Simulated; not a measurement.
# NbSnH5: one candidate of a structure search, part 2 of 3

Where does this trial cell of NbSnH5 go when cell and atoms are let free?

DFT PBE, scalar-relativistic, plane waves, PAW. The steps go on from the part before.

### Step 3. Coarse relaxation

The input, input.yaml:

```yaml
crystal:
  lattice:
    - [4.14469125, 0.0, 0.0]
    - [-2.07234563, 3.58940792, 0.0]
    - [0.0, 0.0, 5.80852204]
  atoms:
    - { symbol: Nb, position: [0.0, 0.0, 0.5] }
    - { symbol: Sn, position: [0.0, 0.0, 0.0] }
    - { symbol: H, position: [0.44274184, 0.0, 0.5] }
    - { symbol: H, position: [0.0, 0.44274184, 0.5] }
    - { symbol: H, position: [0.55725816, 0.55725816, 0.5] }
    - { symbol: H, position: [0.33333333, 0.66666667, 0.5] }
    - { symbol: H, position: [0.66666667, 0.33333333, 0.5] }
basis:
  ecutwfc: 420
kpoints:
  mp_grid: { grid: [6, 6, 4] }
hamiltonian:
  xc: pbe
scf:
  occupations: { method: gaussian, width: 0.1 }
  lower_state_search: "off"
output:
  forces: true
  stress: true
  eigenvalues: true
relax:
  adjacent_minimum: "off"
  f_tol: 0.04
  max_steps: 70
  cell: { stress_tol: 0.4 }
```

Launch:

```console
$ dft run input.yaml --threads 1 --pin off --max-ram 2560MiB --backend cpu --events-out ev --progress --plain --runs-dir out
```

The log of the run:

```text
Warning: RAYON_NUM_THREADS=1 ignored (pool sized by the plan → 1); use --threads N
Engine: dft, x86_64-unknown-linux-gnu
Pseudopotentials: kind: paw
Pseudopotential: Nb, paw, valence charge 13, recommended cutoff 420 eV (normal), Nb.paw
Pseudopotential: Sn, paw, valence charge 14, recommended cutoff 420 eV (normal), Sn.paw
Pseudopotential: H, paw, valence charge 1, recommended cutoff 420 eV (normal), H.paw
Functional definition: PBE
  parameter kappa = 0.804
  parameter beta = 0.06672455060314922
  exchange = pbe_x(kappa = kappa, mu = beta*pi^2/3)
  correlation = pbe_c(beta = beta)
Crystal: 7 atoms, lattice volume = 86.413 Å³
Basis set: ecut = 420 eV, 1651 PW (Γ), exchange–correlation on 60×60×80 points (8 copies of the dense FFT grid, shifted against one another)
Bands: 23, of which v1, the nominal top of the filled ones, is band 16 counted from 1 (15 counted from 0)
Symmetry: 12 space group operations
Space group: P-62m (ITA 189), of the structure as read, at distance tolerance 4.4e-5 Å
k-points: 21 of 144 (time reversal used)
Non-local potential: Nb, projectors of the file, l = 0: 3, l = 1: 2, l = 2: 2, l = 3: 1
Non-local potential: Sn, projectors of the file, l = 0: 2, l = 1: 2, l = 2: 2, l = 3: 2
Non-local potential: H, projectors of the file, l = 0: 2, l = 1: 1
PAW form: soft (Blöchl's): semilocal exchange-correlation on the pseudo side does not see the compensation charge
PAW one-centre angular grid: Nb, 590 points (default); XC on 64 Gauss nodes
PAW one-centre angular grid: Sn, 590 points (default); XC on 64 Gauss nodes
PAW one-centre angular grid: H, 110 points (default); XC on 64 Gauss nodes
Initial density: superposition of atomic densities (neutral atoms: chi_scale 0, normalization atom), corrected by the library's trained network
Initial wavefunctions: pseudopotential atomic-orbital guess
Functional: x = pbe(κ = 0.804, μ = 0.2195149727645171), c = pbe(β = 0.06672455060314922)
SCF iter   1: F=—  HF=-10650.874434 eV  |F-HF|=—  |Δ(HF+E_count)|=         —  Δρ=1.37e-2  dr2=3.56e-1  ethr=1.77e-3  ⟨swp⟩=6.1  Hψ=2406  notcnv=0  defer=3
preconditioner: auto → Kerker (q_TF=auto, 2.312 Å⁻¹)  [metal: Δε(μ)=0.028 eV  Ē_g=7.273 eV  σ=0.100 eV  W_gap=0.16  n_scr=22 (ndim 8)  ℏωp=14.9 eV  f_vac=0.000  D(μ)=4.94/eV (n_scr^D=40)]
SCF iter   2: F=—  HF=-10650.833937 eV  |F-HF|=—  |Δ(HF+E_count)|=   4.05e-2  Δρ=7.11e-3  dr2=9.96e-2  ethr=1.11e-3  ⟨swp⟩=1.0  Hψ=651  notcnv=0  defer=3
SCF iter   3: F=—  HF=-10650.815139 eV  |F-HF|=—  |Δ(HF+E_count)|=   1.88e-2  Δρ=1.26e-3  dr2=3.43e-3  ethr=3.11e-4  ⟨swp⟩=2.0  Hψ=596  notcnv=0  defer=3
SCF iter   4: F=—  HF=-10650.814568 eV  |F-HF|=—  |Δ(HF+E_count)|=   5.71e-4  Δρ=3.18e-4  dr2=7.10e-5  ethr=1.07e-5  ⟨swp⟩=2.2  Hψ=791  notcnv=0  defer=25
SCF iter   5: F=—  HF=-10650.814618 eV  |F-HF|=—  |Δ(HF+E_count)|=   4.98e-5  Δρ=8.93e-5  dr2=5.22e-6  ethr=2.22e-7  ⟨swp⟩=2.0  Hψ=699  notcnv=0  defer=25
SCF iter   6: F=—  HF=-10650.814620 eV  |F-HF|=—  |Δ(HF+E_count)|=   2.46e-6  Δρ=2.87e-5  dr2=9.49e-7  ethr=1.63e-8  ⟨swp⟩=2.0  Hψ=701  notcnv=0  defer=25
SCF iter   7: F=—  HF=-10650.814621 eV  |F-HF|=—  |Δ(HF+E_count)|=   6.33e-7  Δρ=7.25e-6  dr2=1.16e-7  ethr=2.97e-9  ⟨swp⟩=2.0  Hψ=694  notcnv=0  defer=25
SCF iter   8: F=-10650.814621 eV  HF=-10650.814621 eV  |F-HF|=4.23e-9  |Δ(HF+E_count)|=   4.98e-9  Δρ=2.23e-6  dr2=1.23e-8  ethr=3.13e-10  ⟨swp⟩=9.0  Hψ=1765  notcnv=0
SCF 1 converged in 8 iterations: F = -10650.814621 eV  dr2 = 1.23e-8
relax step   1: F+E_penalty+E_count = -10650.81462088 eV  Δ(F+E_penalty+E_count) = +0.000e0 eV  max|allowed force component| = 9.651e-1 eV/Å  Δτ_max = 0.0000 Å  P = -3.796 GPa  Ω = 86.413 Å³  (8 SCF iters, dr2 threshold 1.00e-7 eV, accepted)
Crystal: 7 atoms, lattice volume = 79.703 Å³
Basis set: ecut = 420 eV, 1567 PW (Γ), exchange–correlation on 60×60×80 points (8 copies of the dense FFT grid, shifted against one another)
Initial density: handed on by an earlier stage of this run
Initial wavefunctions: those handed on with the density
iter 1 solved again at ethr=7.71e-4 eV; its pass at ethr=3.10e-3 eV (dr2=2.47e-1 eV) is discarded
SCF iter   1: F=—  HF=-10651.340639 eV  |F-HF|=—  |Δ(HF+E_count)|=         —  Δρ=1.92e-2  dr2=2.51e-1  ethr=7.71e-4  ⟨swp⟩=1.1  Hψ=2708  notcnv=0
preconditioner: auto → Kerker (q_TF=auto, 2.343 Å⁻¹)  [metal: Δε(μ)=0.057 eV  Ē_g=7.789 eV  σ=0.100 eV  W_gap=0.31  n_scr=22 (ndim 8)  ℏωp=15.6 eV  f_vac=0.000  D(μ)=4.50/eV (n_scr^D=40)]
SCF iter   2: F=—  HF=-10651.297310 eV  |F-HF|=—  |Δ(HF+E_count)|=   4.33e-2  Δρ=1.02e-2  dr2=7.50e-2  ethr=7.71e-4  ⟨swp⟩=1.0  Hψ=483  notcnv=0
SCF iter   3: F=—  HF=-10651.281387 eV  |F-HF|=—  |Δ(HF+E_count)|=   1.59e-2  Δρ=1.51e-3  dr2=2.09e-3  ethr=2.34e-4  ⟨swp⟩=1.5  Hψ=520  notcnv=0
SCF iter   4: F=—  HF=-10651.281380 eV  |F-HF|=—  |Δ(HF+E_count)|=   7.73e-6  Δρ=3.45e-4  dr2=1.80e-4  ethr=6.54e-6  ⟨swp⟩=2.6  Hψ=740  notcnv=0
SCF iter   5: F=—  HF=-10651.281397 eV  |F-HF|=—  |Δ(HF+E_count)|=   1.70e-5  Δρ=1.20e-4  dr2=2.39e-5  ethr=5.61e-7  ⟨swp⟩=2.1  Hψ=678  notcnv=0
SCF iter   6: F=—  HF=-10651.281399 eV  |F-HF|=—  |Δ(HF+E_count)|=   2.47e-6  Δρ=4.04e-5  dr2=1.86e-6  ethr=7.48e-8  ⟨swp⟩=2.0  Hψ=713  notcnv=0
SCF iter   7: F=-10651.281399 eV  HF=-10651.281399 eV  |F-HF|=1.67e-7  |Δ(HF+E_count)|=   1.86e-7  Δρ=1.22e-5  dr2=2.93e-7  ethr=2.19e-9  ⟨swp⟩=6.8  Hψ=2125  notcnv=0
SCF 2 converged in 7 iterations: F = -10651.281399 eV  dr2 = 2.93e-7
relax step   2: F+E_penalty+E_count = -10651.28139908 eV  Δ(F+E_penalty+E_count) = -4.668e-1 eV  max|allowed force component| = 4.160e-1 eV/Å  Δτ_max = 0.1290 Å  P = -1.488 GPa  Ω = 79.703 Å³  energy of the carried Pulay correction = +5.079e-3 eV  (7 SCF iters, dr2 threshold 7.00e-7 eV, accepted)
Crystal: 7 atoms, lattice volume = 75.420 Å³
Basis set: ecut = 420 eV, 1457 PW (Γ), exchange–correlation on 60×60×80 points (8 copies of the dense FFT grid, shifted against one another)
iter 1 solved again at ethr=2.39e-4 eV; its pass at ethr=3.10e-3 eV (dr2=7.66e-2 eV) is discarded
SCF iter   1: F=—  HF=-10651.377376 eV  |F-HF|=—  |Δ(HF+E_count)|=         —  Δρ=1.22e-2  dr2=7.75e-2  ethr=2.39e-4  ⟨swp⟩=1.1  Hψ=2759  notcnv=0
preconditioner: auto → Kerker (q_TF=auto, 2.365 Å⁻¹)  [metal: Δε(μ)=0.035 eV  Ē_g=8.051 eV  σ=0.100 eV  W_gap=0.19  n_scr=22 (ndim 8)  ℏωp=16.0 eV  f_vac=0.000  D(μ)=3.96/eV (n_scr^D=34)]
SCF iter   2: F=—  HF=-10651.364301 eV  |F-HF|=—  |Δ(HF+E_count)|=   1.31e-2  Δρ=7.07e-3  dr2=2.81e-2  ethr=2.39e-4  ⟨swp⟩=1.0  Hψ=483  notcnv=0
SCF iter   3: F=—  HF=-10651.357602 eV  |F-HF|=—  |Δ(HF+E_count)|=   6.70e-3  Δρ=7.23e-4  dr2=5.11e-4  ethr=8.78e-5  ⟨swp⟩=1.1  Hψ=486  notcnv=0
SCF iter   4: F=—  HF=-10651.357664 eV  |F-HF|=—  |Δ(HF+E_count)|=   6.22e-5  Δρ=2.33e-4  dr2=7.29e-5  ethr=1.60e-6  ⟨swp⟩=2.3  Hψ=704  notcnv=0
SCF iter   5: F=—  HF=-10651.357675 eV  |F-HF|=—  |Δ(HF+E_count)|=   1.13e-5  Δρ=7.69e-5  dr2=7.53e-6  ethr=2.28e-7  ⟨swp⟩=2.0  Hψ=684  notcnv=0
SCF iter   6: F=-10651.357676 eV  HF=-10651.357676 eV  |F-HF|=1.93e-7  |Δ(HF+E_count)|=   1.66e-7  Δρ=2.93e-5  dr2=5.61e-7  ethr=2.19e-9  ⟨swp⟩=5.0  Hψ=2296  notcnv=0
SCF 3 converged in 6 iterations: F = -10651.357676 eV  dr2 = 5.61e-7
relax step   3: F+E_penalty+E_count = -10651.35767575 eV  Δ(F+E_penalty+E_count) = -7.628e-2 eV  max|allowed force component| = 5.283e-2 eV/Å  Δτ_max = 0.0966 Å  P = +1.989 GPa  Ω = 75.420 Å³  energy of the carried Pulay correction = +8.541e-3 eV  (6 SCF iters, dr2 threshold 7.00e-7 eV, accepted)
Crystal: 7 atoms, lattice volume = 77.516 Å³
Basis set: ecut = 420 eV, 1507 PW (Γ), exchange–correlation on 60×60×80 points (8 copies of the dense FFT grid, shifted against one another)
iter 1 solved again at ethr=2.06e-5 eV; its pass at ethr=3.10e-3 eV (dr2=6.58e-3 eV) is discarded
SCF iter   1: F=—  HF=-10651.370525 eV  |F-HF|=—  |Δ(HF+E_count)|=         —  Δρ=2.40e-3  dr2=6.66e-3  ethr=2.06e-5  ⟨swp⟩=1.3  Hψ=2569  notcnv=0
preconditioner: auto → Kerker (q_TF=auto, 2.354 Å⁻¹)  [metal: Δε(μ)=0.019 eV  Ē_g=7.852 eV  σ=0.100 eV  W_gap=0.10  n_scr=22 (ndim 8)  ℏωp=15.8 eV  f_vac=0.000  D(μ)=4.72/eV (n_scr^D=52)]
SCF iter   2: F=—  HF=-10651.369687 eV  |F-HF|=—  |Δ(HF+E_count)|=   8.38e-4  Δρ=1.45e-3  dr2=2.63e-3  ethr=2.06e-5  ⟨swp⟩=1.0  Hψ=483  notcnv=0
SCF iter   3: F=—  HF=-10651.369118 eV  |F-HF|=—  |Δ(HF+E_count)|=   5.70e-4  Δρ=1.89e-4  dr2=5.30e-5  ethr=8.22e-6  ⟨swp⟩=1.0  Hψ=484  notcnv=0
SCF iter   4: F=—  HF=-10651.369120 eV  |F-HF|=—  |Δ(HF+E_count)|=   1.65e-6  Δρ=8.11e-5  dr2=8.37e-6  ethr=1.66e-7  ⟨swp⟩=2.1  Hψ=645  notcnv=0
SCF iter   5: F=—  HF=-10651.369121 eV  |F-HF|=—  |Δ(HF+E_count)|=   1.63e-6  Δρ=2.77e-5  dr2=9.65e-7  ethr=2.62e-8  ⟨swp⟩=2.0  Hψ=708  notcnv=0
SCF iter   6: F=-10651.369121 eV  HF=-10651.369121 eV  |F-HF|=9.56e-9  |Δ(HF+E_count)|=   2.39e-7  Δρ=6.71e-6  dr2=3.80e-8  ethr=2.19e-9  ⟨swp⟩=5.8  Hψ=1861  notcnv=0
SCF 4 converged in 6 iterations: F = -10651.369121 eV  dr2 = 3.80e-8
relax step   4: F+E_penalty+E_count = -10651.36912145 eV  Δ(F+E_penalty+E_count) = -1.145e-2 eV  max|allowed force component| = 1.105e-3 eV/Å  Δτ_max = 0.0114 Å  P = -0.015 GPa  Ω = 77.516 Å³  energy of the carried Pulay correction = +6.824e-3 eV  (6 SCF iters, dr2 threshold 7.00e-7 eV, accepted)
Crystal: 7 atoms, lattice volume = 77.443 Å³
iter 1 solved again at ethr=1.12e-6 eV; its pass at ethr=3.10e-3 eV (dr2=3.60e-4 eV) is discarded
SCF iter   1: F=—  HF=-10651.369698 eV  |F-HF|=—  |Δ(HF+E_count)|=         —  Δρ=6.82e-4  dr2=5.53e-4  ethr=1.12e-6  ⟨swp⟩=2.1  Hψ=2495  notcnv=0
eigensolver tolerance schedule calibrated: the retry pair's looser diagonalisation under-reported the residual by θ = 0.35 (0.10/decade); ethr = c·dr2/N_el runs at the constant in force after the calibration composes with the one it found (an armed cap, an earlier calibration), c = 9.7e-2
preconditioner: auto → Kerker (q_TF=auto, 2.355 Å⁻¹)  [metal: Δε(μ)=0.018 eV  Ē_g=7.890 eV  σ=0.100 eV  W_gap=0.10  n_scr=22 (ndim 8)  ℏωp=15.8 eV  f_vac=0.000  D(μ)=4.94/eV (n_scr^D=52)]
SCF iter   2: F=—  HF=-10651.369594 eV  |F-HF|=—  |Δ(HF+E_count)|=   1.03e-4  Δρ=3.17e-4  dr2=1.71e-4  ethr=1.12e-6  ⟨swp⟩=1.1  Hψ=485  notcnv=0
SCF iter   3: F=—  HF=-10651.369546 eV  |F-HF|=—  |Δ(HF+E_count)|=   4.81e-5  Δρ=6.83e-5  dr2=8.82e-6  ethr=5.16e-7  ⟨swp⟩=1.3  Hψ=492  notcnv=0
iter 4 did not close the SCF: its close was put off for the readings that it lacked (scf_convergence_deferred on its scf_iter line)
SCF iter   4: F=-10651.369543 eV  HF=-10651.369543 eV  |F-HF|=9.92e-8  |Δ(HF+E_count)|=   3.04e-6  Δρ=1.65e-5  dr2=2.26e-7  ethr=2.66e-8  ⟨swp⟩=2.0  Hψ=532  notcnv=0
iter 5 did not close the SCF: its close was put off for the readings that it lacked (scf_convergence_deferred on its scf_iter line)
SCF iter   5: F=-10651.369543 eV  HF=-10651.369543 eV  |F-HF|=3.80e-10  |Δ(HF+E_count)|=   6.25e-8  Δρ=3.14e-6  dr2=9.02e-9  ethr=6.82e-10  ⟨swp⟩=2.0  Hψ=602  notcnv=0
SCF iter   6: F=-10651.369543 eV  HF=-10651.369543 eV  |F-HF|=2.18e-10  |Δ(HF+E_count)|=  2.84e-10  Δρ=8.96e-7  dr2=7.15e-10  ethr=2.72e-11  ⟨swp⟩=2.1  Hψ=1534  notcnv=0
SCF 5 converged in 6 iterations: F = -10651.369543 eV  dr2 = 7.15e-10
relax step   5: F+E_penalty+E_count = -10651.36954296 eV  Δ(F+E_penalty+E_count) = -4.215e-4 eV  max|allowed force component| = 2.293e-5 eV/Å  Δτ_max = 0.0003 Å  P = +0.001 GPa  Ω = 77.443 Å³  energy of the carried Pulay correction = +6.883e-3 eV  (6 SCF iters, dr2 threshold 5.36e-7 eV, accepted)
Initial wavefunctions: pseudopotential atomic-orbital guess (no wavefunctions were taken with the density)
iter 1 solved again at ethr=4.53e-8 eV; its pass at ethr=3.10e-3 eV (dr2=1.45e-5 eV) is discarded
SCF iter   1: F=—  HF=-10651.364238 eV  |F-HF|=—  |Δ(HF+E_count)|=         —  Δρ=2.45e-4  dr2=5.12e-6  ethr=4.53e-8  ⟨swp⟩=3.8  Hψ=3668  notcnv=0
preconditioner: auto → Kerker (q_TF=auto, 2.355 Å⁻¹)  [metal: Δε(μ)=0.019 eV  Ē_g=7.865 eV  σ=0.100 eV  W_gap=0.10  n_scr=22 (ndim 8)  ℏωp=15.8 eV  f_vac=0.000  D(μ)=4.85/eV (n_scr^D=52)]
SCF iter   2: F=—  HF=-10651.364262 eV  |F-HF|=—  |Δ(HF+E_count)|=   2.33e-5  Δρ=1.31e-4  dr2=1.46e-6  ethr=1.60e-8  ⟨swp⟩=2.0  Hψ=584  notcnv=0
SCF iter   3: F=—  HF=-10651.364270 eV  |F-HF|=—  |Δ(HF+E_count)|=   7.87e-6  Δρ=7.03e-6  dr2=1.07e-8  ethr=4.55e-9  ⟨swp⟩=2.0  Hψ=630  notcnv=0
iter 4 did not close the SCF: its close was put off for the readings that it lacked (scf_convergence_deferred on its scf_iter line)
SCF iter   4: F=-10651.364270 eV  HF=-10651.364270 eV  |F-HF|=4.73e-10  |Δ(HF+E_count)|=   2.63e-8  Δρ=1.28e-6  dr2=1.61e-9  ethr=3.35e-11  ⟨swp⟩=2.2  Hψ=731  notcnv=0
iter 5 did not close the SCF: its close was put off for the readings that it lacked (scf_convergence_deferred on its scf_iter line)
SCF iter   5: F=-10651.364270 eV  HF=-10651.364270 eV  |F-HF|=7.28e-11  |Δ(HF+E_count)|=  5.64e-11  Δρ=3.02e-7  dr2=1.93e-10  ethr=5.04e-12  ⟨swp⟩=2.6  Hψ=726  notcnv=0
SCF iter   6: F=-10651.364270 eV  HF=-10651.364270 eV  |F-HF|=1.82e-12  |Δ(HF+E_count)|=  1.46e-11  Δρ=1.01e-7  dr2=2.02e-11  ethr=1.00e-12  ⟨swp⟩=2.0  Hψ=1224  notcnv=0
SCF 6 converged in 6 iterations: F = -10651.364270 eV  dr2 = 2.02e-11
relax step   6: F+E_penalty+E_count = -10651.36426965 eV  Δ(F+E_penalty+E_count) = +5.273e-3 eV  max|allowed force component| = 2.287e-5 eV/Å  Δτ_max = 0.0000 Å  P = -0.049 GPa  Ω = 77.443 Å³  stress off target by 1.97e-1 GPa  SCF on the basis re-selected at this cell (its energy is not comparable with the rows above)  (6 SCF iters)
basis re-selected at this cell: Δ(F+E_penalty+E_count) = +5.273e-3 eV, ΔP = -0.050 GPa vs the last step (what re-selecting the basis moved, of the pressure what is left beyond the Pulay correction that the steps carried, after the strain that the cell walked since its last selection, with what the two solves' SCF thresholds leave and, on support functions, any second-order correction that the steps lacked; it is no measure of the basis error at this ecutwfc). This SCF's stress stands 1.97e-1 GPa from its target on what of the cell is left free (relax.cell.stress_tol is 4.00e-1 GPa) and its largest allowed force component is 2.29e-5 eV/Å (relax.f_tol is 4.00e-2 eV/Å): within both
SCF converged after 6 iterations
Free energy (F): -10651.364270 eV
Harris-Foulkes:  -10651.364270 eV  (|F-HF|=1.82e-12)
Internal energy: -10651.340006 eV  (E = F + TS)
E sigma→0 (E₀):  -10651.352138 eV
Entropy (-TS):   -0.024264 eV (-3.466 meV/atom)
Fermi energy:    7.901301 eV
--- Per-component energies (eV) ---
  E_band       = -325.338734
  E_kinetic    = 646.585097
  E_local      = -2299.902904  (includes V_loc(G=0)·N_el)
  E_nonlocal   = 95.790107
  E_hartree    = 1030.810382
  E_xc         = -601.320553
  E_vxc        = -364.951911  (∫ρ·V_xc dr)
  E_paw        = -7211.446915  (= ΣΔE_a)
  E_vpaw       = -464.474385  (= ΣTr[D̂ρ^β])
  E_aug_tail   = -0.005567  (compensation charges beyond the density's cutoff)
  E_ewald      = -2311.849653
  E_smearing   = -0.024264  (= −TS)
  E_closure    = 0.000000  (closes the sum)
  Σ components = -10651.364270   (vs F -10651.364270, Δ=0.00e0)
--- Forces (eV/Å), atoms counted from 1 ---
  atom   1  Nb     0.00000000     0.00000000     0.00000000
  atom   2  Sn     0.00000000    -0.00000000    -0.00000000
  atom   3  H     -0.00002287    -0.00000000    -0.00000000
  atom   4  H      0.00001143    -0.00001980     0.00000000
  atom   5  H      0.00001143     0.00001980    -0.00000000
  atom   6  H     -0.00000000    -0.00000000     0.00000000
  atom   7  H      0.00000000     0.00000000    -0.00000000
  max |Σ_I F_I| component: 5.82e-19 eV/Å
--- Stress (GPa, compression-positive) ---
        0.025249       0.000000       0.000000
        0.000000       0.025249      -0.000000
        0.000000      -0.000000      -0.197412
  P = ⅓ Tr σ = -0.0490 GPa (-0.490 kbar)
--- Band table (eV; the first three rows and the last of 21) ---
  k-point 0: bands = ["-47.4640", "-23.7718", "-23.7718", "-23.1851", "-13.2302", "-13.2302", "-13.1592", "-13.1045", "-13.1045", "-4.7804", "0.2853", "2.7627", "2.7627", "4.4784", "6.4381", "8.3655", "8.3655", "10.1274", "11.0353", "11.0353", "14.1390", "14.1390", "15.1537"]
  k-point 1: bands = ["-47.4639", "-23.7721", "-23.7721", "-23.1947", "-13.2302", "-13.2302", "-13.1307", "-13.1024", "-13.1024", "-4.7530", "0.3805", "2.7644", "2.7644", "4.4830", "5.7053", "8.0201", "8.0201", "11.0836", "11.8531", "11.8531", "13.7967", "14.1452", "14.1452"]
  k-point 2: bands = ["-47.4637", "-23.7723", "-23.7723", "-23.2043", "-13.2302", "-13.2302", "-13.1022", "-13.1002", "-13.1002", "-4.7254", "0.4936", "2.7659", "2.7659", "4.4871", "5.0999", "7.7622", "7.7622", "11.9120", "12.8553", "12.8553", "13.5577", "14.1520", "14.1520"]
  k-point 20: bands = ["-47.4595", "-23.8350", "-23.8350", "-23.1984", "-13.2188", "-13.2188", "-13.1068", "-13.1068", "-13.0892", "-1.7743", "-1.7743", "2.1804", "3.5559", "5.6621", "5.6621", "5.6970", "8.6884", "8.6884", "9.9504", "9.9504", "13.0416", "14.3129", "14.3129"]
--- Relaxed structure (5 steps of the walk, 5 accepted, 1 SCFs on fresh bases) ---
  F+E_penalty+E_count = -10651.36426965 eV   max|allowed force component| = 2.287e-5 eV/Å   (the final SCF, on the basis selected at the relaxed cell)
  cell:  # Å, volume = 77.4428 Å³
    - [4.057180496537675, 2.825800718153003e-9, 6.583737502700763e-18]
    - [-2.0285902507160527, 3.513621376327489, -3.2918687553215675e-18]
    - [9.22669073469593e-18, 1.984304017796679e-33, 5.4325229671731075]
  atoms:
    - { symbol: Nb, position: [1.974990632024346e-18, -1.5883707760751776e-27, 0.5] }
    - { symbol: Sn, position: [1.9749906320243453e-18, -1.5883697207721614e-27, -5.032754464215872e-36] }
    - { symbol: H, position: [0.5000013245002118, 3.155894474006468e-18, 0.5] }
    - { symbol: H, position: [-1.1215938408100164e-16, 0.5000013245002118, 0.5] }
    - { symbol: H, position: [0.49999867549978794, 0.49999867549978794, 0.5] }
    - { symbol: H, position: [0.3333333333333332, 0.6666666666666665, 0.5] }
    - { symbol: H, position: [0.6666666666666665, 0.3333333333333333, 0.5] }
```

Wall time 50 s (1 thread of Intel Xeon at 2.50GHz (Skylake/Cascade Lake), shared host); peak memory 0.42 GiB.

The steps of the relaxation:

```csv
step,E - E(step 1) (eV/cell),largest force component (eV/Å),pressure (GPa),volume (Å³)
1,0.0000,0.9651,-3.80,86.41
2,-0.4668,0.4160,-1.49,79.70
3,-0.5431,0.0528,1.99,75.42
4,-0.5545,0.0011,-0.01,77.52
5,-0.5549,0.0000,0.00,77.44
6,-0.5496,0.0000,-0.05,77.44
```

Step 1 is the start. Step 6 repeats the geometry before it on a plane-wave basis chosen anew for that cell, so its energy need not be comparable with the rows above.

|  | before | after | change |
| --- | --- | --- | --- |
| a (Å) | 4.145 | 4.057 | -2.1 % |
| b (Å) | 4.145 | 4.057 | -2.1 % |
| c (Å) | 5.809 | 5.433 | -6.5 % |
| volume (Å³/atom) | 12.34 | 11.06 | -10.4 % |
| shortest distance (Å) | 1.220 | 1.171 | -4.0 % |
| space group (0.01 Å) | P-62m | P6/mmm | changed |

### Step 4. Spin check on a coarse mesh

The input, input.yaml:

```yaml
crystal:
  lattice:
    - [4.0571804965, 0.0, 0.0]
    - [-2.0285902483, 3.5136213777, 0.0]
    - [0.0, 0.0, 5.4325229672]
  atoms:
    - { symbol: Nb, position: [0.0, 0.0, 0.5], spin: 1.0 }
    - { symbol: Sn, position: [0.0, 0.0, 0.0] }
    - { symbol: H, position: [0.5, 0.0, 0.5] }
    - { symbol: H, position: [0.0, 0.5, 0.5] }
    - { symbol: H, position: [0.5, 0.5, 0.5] }
    - { symbol: H, position: [0.3333333333, 0.6666666667, 0.5] }
    - { symbol: H, position: [0.6666666667, 0.3333333333, 0.5] }
basis:
  ecutwfc: 420
kpoints:
  mp_grid: { grid: [6, 6, 4] }
hamiltonian:
  xc: pbe
scf:
  occupations: { method: gaussian, width: 0.1 }
  lower_state_search: "off"
output:
  forces: true
  stress: true
  eigenvalues: true
  populations: true
magnetization:
  spin_polarized: true
```

Launch:

```console
$ dft run input.yaml --threads 1 --pin off --max-ram 2560MiB --backend cpu --events-out ev --progress --plain --runs-dir out
```

The log of the run (excerpt; [...] marks lines left out):

```text
[...]
SCF converged after 18 iterations
Magnetization: 0.8106 μB (16.4053 up, 15.5947 down)
Absolute magnetization: 1.0110 μB (∫|ρ↑−ρ↓|, with the PAW one-centre terms)
Spin contamination: 0.0197 ħ² per cell (⟨S²⟩ above its minimum at these occupations)
[...]
Free energy (F): -10651.376164 eV
[...]
E sigma→0 (E₀):  -10651.365955 eV
Entropy (-TS):   -0.020418 eV (-2.917 meV/atom)
Fermi energy:    7.857226 eV
[...]
  P = ⅓ Tr σ = 0.6582 GPa (6.582 kbar)
--- Band table (eV; the first three rows and the last of 42) ---
[... band rows left out ...]
[...]
--- Löwdin populations: 7 sites ---
  site symbol       q [e]    m [muB]
     0     Nb     12.9498     0.9481
     1     Sn     13.9851    -0.1034
     2      H      1.0551    -0.0099
     3      H      1.0551    -0.0099
     4      H      1.0551    -0.0099
     5      H      0.8855    -0.0036
     6      H      0.8855    -0.0036
  spilling = 0.004022 (of n_electrons = 32.000000)
```

It took 18 s on 1 thread of Intel Xeon at 2.50GHz (Skylake/Cascade Lake), shared host; peak memory 0.41 GiB.

By site:

```tsv
atom	moment in the atom's sphere (μB)	Löwdin electrons
Nb1	0.40	12.95
Sn2	-0.02	13.99
H3	0.00	1.06
H4	0.00	1.06
H5	0.00	1.06
H6	0.00	0.89
H7	0.00	0.89
```

The same cell is solved with trial moments on Nb. The largest site moment that stays is 0.40 μB and the cell's total 0.81 μB. The workflow keeps spin only above 0.25 μB on a site, so spin is kept from here on.

(Part 2 of 3 ends here.)
